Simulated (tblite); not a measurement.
# C18H46Ge23P: the cost of one run

Computed with tblite 0.8.0 and PySCF 2.14.0 and routines of our own; the level stands in each step. Atoms count from 0.

## 1. The starting structure

88 atoms, charge 1, multiplicity 1; geometry from: force field, distance geometry or constructed start.

## 2. Relaxing the molecule with GFN2-xTB

Job settings and geometry (Å):

```
{"job": {"kind": "relax", "xc": "GFN2-xTB", "basis": "xTB"}, "charge": 1, "multiplicity": 1}
C     -3.866000    -0.048400    -0.663500
C     -1.613000    -2.360500    -0.704500
C     -3.923100    -2.301300    -2.932300
C     -1.656000    -0.017300    -2.992800
Ge    -2.855600    -1.126900    -4.093400
Ge    -2.816400    -3.467600    -1.806900
Ge    -5.049000    -1.161400    -1.780400
C     -1.616100    -0.079600     1.621000
Ge    -2.722300    -1.209500     0.442100
C     -1.645700     2.288300    -0.675900
Ge    -2.750600     1.106000    -1.799900
C     -1.585000     4.579500     1.582500
Ge    -2.752700     3.485600     0.439000
P      0.714800    -0.008400    -0.715300
C      3.025600    -2.314400    -0.736600
C      0.734900    -2.318900    -3.021500
Ge     1.864300    -3.437200    -1.863000
Ge    -0.568200    -1.306300    -1.976800
C      0.726200    -4.573600    -0.724300
Ge     4.099600    -1.124800     2.857300
Ge     1.774800    -1.159300     5.050600
C      0.661000    -0.045100     3.870700
C      2.936700    -2.294400     3.934900
C      0.693400    -2.367400     1.608300
C      2.987100    -0.019100     1.656200
Ge     1.969700    -1.303800     0.569600
Ge     1.805000    -3.464800     2.812400
Ge    -0.424100    -3.464700     0.424700
Ge    -0.441900    -1.207000     2.723000
C      0.681500     4.523500    -0.677000
C      3.007900     2.295600    -0.643400
C      0.640400     2.296300    -3.004100
Ge     1.981900     1.294800    -1.984800
Ge    -0.481600     1.103000    -4.093400
Ge    -0.471400     3.397100    -1.814900
Ge     4.097600     1.106500     0.480800
Ge    -0.436600     5.701200     0.431700
C      0.678400     2.291600     1.640300
Ge     1.812700     3.391400     0.472500
Ge     1.793000     1.110600     2.749700
Ge    -0.588700     1.223600     0.592400
Ge    -0.428100     3.479300     2.753000
H     -4.467400     0.570500    -0.023400
H     -4.561300    -2.911300    -3.548000
H     -3.774800    -0.226600    -4.898300
H     -2.034200    -1.965700    -5.052600
H     -3.697100    -4.304700    -0.908000
H     -1.992000    -4.385800    -2.678500
H     -5.917700    -2.031500    -0.894400
H     -5.933600    -0.280600    -2.628100
H     -2.280800     0.444600     2.283000
H     -3.604200    -2.085400     1.301800
H     -3.656100     1.967100    -2.654800
H     -2.197800     5.216200     2.191400
H     -3.576000     4.384300    -0.456900
H     -3.680700     2.661600     1.296300
H      3.590700    -1.651000    -1.363700
H      3.738000    -2.938600    -0.226400
H      1.361900    -1.646000    -3.580100
H      0.224800    -2.944200    -3.736300
H      2.728100    -4.326400    -2.730400
H      0.119600    -5.206600    -1.346800
H      1.346600    -5.205600    -0.114900
H      4.900500    -0.224800     3.772200
H      5.054900    -1.964000     2.034300
H      0.889700    -2.030100     5.920600
H      2.632500    -0.278200     5.934300
H      0.022300     0.567800     4.478200
H      3.542200    -2.916100     4.558900
H      0.904700    -4.308200     3.705400
H      2.679800    -4.392400     1.995000
H     -1.280700    -4.381900     1.281500
H     -1.300200    -2.088000     3.615000
H      1.309600     5.130200    -1.307700
H      3.679300     2.960100    -1.162400
H      1.166000     2.958200    -3.675200
H      2.763800     0.274500    -2.765200
H     -1.334800     1.945200    -5.022100
H      0.406600     0.212100    -4.944400
H     -1.344900     4.292900    -2.660800
H      4.939400     0.214900    -0.407000
H      5.023300     1.940600     1.337400
H     -1.294500     6.578200    -0.441300
H      0.442800     6.578500     1.295700
H      2.654900     4.303700     1.344000
H      2.651800     1.973700     3.657500
H     -1.294400     2.656800     3.680500
H      0.453800     4.387600     3.575600
```

On the command line:

```bash
$ OMP_NUM_THREADS=8 python large_run.py task.json out
```

The driver reads the jobs from task.json and runs them one after another.

Q: Estimate the wall time and peak memory of this first job on 8 threads of Intel Xeon 6975P-C, shared host.

About 49 s, with a peak of 0.15 GiB.
